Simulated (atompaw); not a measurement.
# Pseudopotential generation for Re: PAW (atompaw), LDA (PW92)

Do these settings give a usable potential? It is generated, then checked for scattering, ghosts and hardness.

The numbers are computed with atompaw 4.2.0.5 (LDA (PW92), scalar-relativistic, spin-unpolarised reference atom).

## 1. Starting point

Typed settings, in words:

```json
{
 "element": "rhenium (Re, Z = 75)",
 "type": "PAW",
 "frozen core": "[Kr] 4d10 4f14",
 "valence charge": "15",
 "reference configuration": "5s2 5p6 5d5 6s2 6p0",
 "partial waves": "5s (bound); 6s (bound); 5p (bound); 6p (bound, empty); 5d (bound); 5d channel at -0.1 Ry",
 "local potential": "bessel scheme, radius 2.15 bohr",
 "core correction": "smooth core density matched at 2.05 bohr",
 "augmentation charge": "besselshape compensation charge, radius 1.60 bohr; PAW radius 2.20 bohr; waves and projectors: bloechl"
}
```

The outer shells as boxes (Hund's rule for the drawing; the calculation is spin-unpolarised):

```
[Kr] core
4d [↑↓][↑↓][↑↓][↑↓][↑↓]
4f [↑↓][↑↓][↑↓][↑↓][↑↓][↑↓][↑↓]
5s [↑↓]
5p [↑↓][↑↓][↑↓]
5d [↑ ][↑ ][↑ ][↑ ][↑ ]
6s [↑↓]
6p [  ][  ][  ]
```

## 2. The generation run

The input, Re.input:

```
Re 75
LDA-PW scalarrelativistic loggrid 2001 logderivrange -8 5 326
6 6 5 4 0 0
6 1 0
5 2 5
0 0 0
c
c
c
c
v
v
c
c
c
v
v
c
c
v
c
2
2.20 1.60 2.15 2.05
n
n
y
-0.1
n
bloechl besselshape
bessel
PWSCFOUT
UPFDX 0.0125d0 UPFXMIN -7.d0 UPFZMESH 75.d0
END
```

The run is started by

```console
$ atompaw < Re.input > Re.log
```

Output in the file Re (summary file):

```text
 Completed calculations for Re (AE)

 Exchange-correlation type: LDA, Perdew-Wang correlation

 Radial integration grid is logarithmic 
 r0 =   9.1227854E-05 h =   6.8420890E-03   n =      2001 rmax =   8.0000000E+01

 Scalar relativistic calculation

 AEatom converged in  38 iterations
   nz     =  75.00
   delta  =       7.080771076488E-15

 All Electron Orbital energies:         
  n  l      occupancy      energy
  1  0      2.0000000E+00 -5.2630800E+03
  2  0      2.0000000E+00 -9.1260585E+02
  3  0      2.0000000E+00 -2.1125005E+02
  4  0      2.0000000E+00 -4.4035043E+01
  5  0      2.0000000E+00 -6.2847345E+00
  6  0      2.0000000E+00 -4.5234501E-01
  2  1      6.0000000E+00 -7.9668180E+02
  3  1      6.0000000E+00 -1.7707527E+02
  4  1      6.0000000E+00 -3.2821566E+01
  5  1      6.0000000E+00 -3.4699969E+00
  6  1      0.0000000E+00 -1.0530784E-01
  3  2      1.0000000E+01 -1.3827874E+02
  4  2      1.0000000E+01 -1.8754928E+01
  5  2      5.0000000E+00 -4.0942469E-01
  4  3      1.4000000E+01 -3.1305978E+00

 Total energy
   Total                    :   -33365.20557456538518

 ---
 Completed calculations for Re (SC)

 Exchange-correlation type: LDA, Perdew-Wang correlation

 Radial integration grid is logarithmic 
 r0 =   9.1227854E-05 h =   6.8420890E-03   n =      2001 rmax =   8.0000000E+01

 Scalar relativistic calculation

 SCatom converged in   4 iterations
   nz     =  75.00
   delta  =       5.658438936519E-19

 Valence Electron Orbital energies:         
  n  l      occupancy      energy
   5  0      2.0000000E+00 -6.2847345E+00
   6  0      2.0000000E+00 -4.5234501E-01
   5  1      6.0000000E+00 -3.4699969E+00
   6  1      0.0000000E+00 -1.0530784E-01
   5  2      5.0000000E+00 -4.0942468E-01

 Total energy
   Total                    :   -33365.20557453113724
   Valence                  :     -775.53274693702679

 PAW parameters: 
       lmax =            2
         rc =    2.2031532400635014     
        irc =         1476
   rc_shape =    1.6082364609300566     
    rc_vloc =    2.1583898400365129     
    rc_core =    2.0574468119912117     
   Vloc: truncated form - Vps(r)=A.sin(qr)/r for r<rc
   Projector type: Bloechl + Gram-Schmidt ortho.
   Bessel compensation charge shape zeroed at   1.6082E+00

 Number of basis functions     6
 No.   n  nodes  l      Energy         Cp coeff         Occ
  1    5    4    0   -0.6284735E+01  0.8402269E+01  0.2000000E+01
  2    6    5    0   -0.4523450E+00  0.3801175E+01  0.2000000E+01
  3    5    3    1   -0.3469997E+01  0.1042959E+02  0.6000000E+01
  4    6    4    1   -0.1053078E+00  0.9004367E+01  0.0000000E+00
  5    5    2    2   -0.4094247E+00  0.1040863E+02  0.5000000E+01
  6  999    3    2   -0.1000000E+00  0.3696894E+02  0.0000000E+00

 Eigenvalues of overlap operator (in the basis of projectors):
    1        4.82063980E-04
    2        2.71403499E-01
    3        8.40027305E-01
    4        1.91754208E+00
    5        2.67097941E+00
    6        1.02493495E+01

 Orbital leakage outside PAW augmentation regions
   orb  is_core?  %out_of_sphere
   1 0    T           0.00
   2 0    T           0.00
   3 0    T          -0.00
   4 0    T           0.00
   5 0    F           0.45
   6 0    F          78.53
   2 1    T           0.00
   3 1    T           0.00
   4 1    T           0.00
   5 1    F           2.44
   6 1    F          95.06
   3 2    T           0.00
   4 2    T           0.00
   5 2    F          30.08
   4 3    T           0.07

 Summary of PAW energies
   Total valence energy     :   -775.53274875162481
   Smooth energy            :    185.52946832165023
   One center               :   -961.06221707327506
   Smooth kinetic           :     56.06554593354576
   Vloc energy              :     89.96782610462408
   Smooth exch-corr         :    -21.38972477300015
   One-center xc            :   -620.14009795336756
```

Wall time 13 s (1 thread of Intel Xeon Platinum 8559C, shared host).

All-electron and pseudo partial waves u(r) = r·R(r), from the program's wave files:

| r (bohr) | 6p AE | 6p PS |
| --- | --- | --- |
| 0.085 | -0.0159 | -0.0062 |
| 0.169 | -0.0713 | -0.0237 |
| 0.254 | 0.0426 | -0.0509 |
| 0.338 | 0.1168 | -0.0843 |
| 0.423 | 0.1043 | -0.1210 |
| 0.508 | 0.0380 | -0.1569 |
| 0.592 | -0.0418 | -0.1879 |
| 0.677 | -0.1135 | -0.2119 |
| 0.762 | -0.1654 | -0.2265 |
| 0.846 | -0.1948 | -0.2305 |
| 0.931 | -0.2042 | -0.2239 |
| 1.015 | -0.1966 | -0.2074 |
| 1.100 | -0.1756 | -0.1819 |
| 1.185 | -0.1449 | -0.1492 |
| 1.269 | -0.1080 | -0.1114 |
| 1.354 | -0.0666 | -0.0696 |
| 1.438 | -0.0235 | -0.0261 |
| 1.523 | 0.0207 | 0.0187 |
| 1.608 | 0.0645 | 0.0630 |
| 1.692 | 0.1065 | 0.1055 |
| 1.777 | 0.1472 | 0.1466 |
| 1.862 | 0.1858 | 0.1855 |
| 1.946 | 0.2216 | 0.2215 |
| 2.031 | 0.2553 | 0.2553 |
| 2.115 | 0.2861 | 0.2861 |
| 2.200 | 0.3147 | 0.3147 |

## 3. Scattering by logarithmic derivatives

Taken from the files of the generation run. The phase is arctan(r·u′/u) with u = r·R, unwrapped, with energies in Ry. A pole is an energy at which the radial function vanishes at the test radius. The pseudo phase is shifted by a multiple of π to meet the all-electron one at the reference energy. Levels narrower than the energy grid can be missing from the poles. The last column is the largest difference on the grid between −1 and +1 Ry.

| channel | radius (bohr) | reference (Ry) | poles AE | poles PS | window around the reference with phases within 0.05 rad (Ry) | largest difference near zero (rad) |
| --- | --- | --- | --- | --- | --- | --- |
| s | 2.20 | -0.45 | -6.19, 4.51 | -6.19, 4.41 | the whole range | 0.002 |
| p | 2.20 | -0.11 | -3.19 | -3.19 | the whole range | 0.000 |
| d | 2.20 | -0.41 | 0.76 | 0.75, 1.63 | below 1.2 | 0.006 |

Phases (rad) along the scan:

| E (Ry) | d AE | d PS | p AE | p PS |
| --- | --- | --- | --- | --- |
| -8.00 | 1.405 | 1.402 | 1.391 | 1.391 |
| -7.52 | 1.400 | 1.397 | 1.383 | 1.383 |
| -7.04 | 1.393 | 1.390 | 1.374 | 1.374 |
| -6.56 | 1.386 | 1.383 | 1.363 | 1.363 |
| -6.08 | 1.378 | 1.375 | 1.348 | 1.348 |
| -5.60 | 1.369 | 1.366 | 1.329 | 1.329 |
| -5.12 | 1.358 | 1.355 | 1.301 | 1.301 |
| -4.64 | 1.345 | 1.342 | 1.252 | 1.252 |
| -4.16 | 1.330 | 1.326 | 1.121 | 1.121 |
| -3.68 | 1.310 | 1.306 | -0.271 | -0.271 |
| -3.20 | 1.284 | 1.280 | -1.564 | -1.564 |
| -2.72 | 1.248 | 1.245 | -1.696 | -1.696 |
| -2.24 | 1.193 | 1.190 | -1.755 | -1.755 |
| -1.76 | 1.098 | 1.095 | -1.800 | -1.800 |
| -1.28 | 0.886 | 0.884 | -1.843 | -1.843 |
| -0.80 | 0.187 | 0.186 | -1.892 | -1.892 |
| -0.32 | -0.998 | -0.998 | -1.955 | -1.955 |
| 0.16 | -1.395 | -1.395 | -2.045 | -2.045 |
| 0.64 | -1.545 | -1.547 | -2.189 | -2.189 |
| 1.12 | -1.630 | -1.649 | -2.447 | -2.447 |
| 1.60 | -1.692 | -4.689 | -2.937 | -2.935 |
| 2.08 | -1.748 | -4.821 | -3.597 | -3.595 |
| 2.56 | -1.807 | -4.869 | -4.053 | -4.051 |
| 3.04 | -1.879 | -4.909 | -4.291 | -4.290 |
| 3.52 | -1.981 | -4.950 | -4.424 | -4.423 |
| 4.00 | -2.149 | -4.995 | -4.508 | -4.507 |
| 4.48 | -2.476 | -5.049 | -4.566 | -4.565 |
| 4.96 | -3.120 | -5.116 | -4.608 | -4.607 |

## 4. Plane-wave convergence, by spherical Bessel functions

This step uses the generator's waves and projectors in a separate script. Basis: spherical Bessel functions vanishing at 20 bohr, q² up to the cutoff; potential fixed at the reference.

All-electron valence levels (Ry): 5s -6.2847, 6s -0.4523, 5p -3.4700, 6p -0.1053, 5d -0.4094. The lowest levels of each channel (Ry) by cutoff; the last column sums, over occupied levels, occupation times the distance from the level at 400 Ry. A positive value at high cutoff is not a bound level.

| cutoff (Ry) | s #1 | s #2 | p #1 | p #2 | d #1 | f #1 | Σ f·Δε (mRy) |
| --- | --- | --- | --- | --- | --- | --- | --- |
| 8 | -5.5843 | -0.3812 | -2.6694 | -0.0520 | -0.1793 | 0.1125 | 7497.7 |
| 12 | -6.0481 | -0.4329 | -3.1224 | -0.0764 | -0.3291 | 0.1125 | 2999.7 |
| 21 | -6.2676 | -0.4516 | -3.4222 | -0.1003 | -0.4043 | 0.1125 | 348.6 |
| 30 | -6.2830 | -0.4523 | -3.4655 | -0.1048 | -0.4090 | 0.1125 | 32.6 |
| 35 | -6.2843 | -0.4523 | -3.4689 | -0.1052 | -0.4093 | 0.1125 | 8.2 |
| 45 | -6.2847 | -0.4523 | -3.4699 | -0.1053 | -0.4094 | 0.1125 | 0.7 |
| 55 | -6.2847 | -0.4523 | -3.4700 | -0.1053 | -0.4094 | 0.1125 | 0.1 |
| 400 | -6.2847 | -0.4523 | -3.4700 | -0.1053 | -0.4094 | 0.1125 | 0.0 |

The sum stays within 10 mRy from 35 Ry and within 1 mRy from 45 Ry. The sum leaves out empty levels, which can need more. Ghost test: no level below the all-electron spectrum of its channel (s, p, d, f tested).

## 5. Outcome

| quantity | value |
| --- | --- |
| cutoffs for 10 and 1 mRy, occupied levels | 35 Ry and 45 Ry |
| bound ghosts | none found |
| largest phase difference near zero energy, channels read | 0.006 rad |
| lowest eigenvalue of the overlap (Bessel basis) | 0.000 (d) |
| share of valence orbitals outside the PAW sphere | 5s 0 %, 6s 79 %, 5p 2 %, 6p 95 %, 5d 30 % |
| UPF file | written |

In words: The overlap operator is nearly singular (0.000). It counts as soft on the atom at that tolerance, with 35 Ry needed at the looser tolerance. It is free of bound ghosts as far as tested. Near zero energy the phases of the channels with partial waves agree within 0.006 rad. The pseudo curves have a pole with no partner nearby in the atom's: d at 1.63 Ry. At positive energy that is a spurious or a displaced resonance. All of this concerns the isolated atom, not yet a solid.
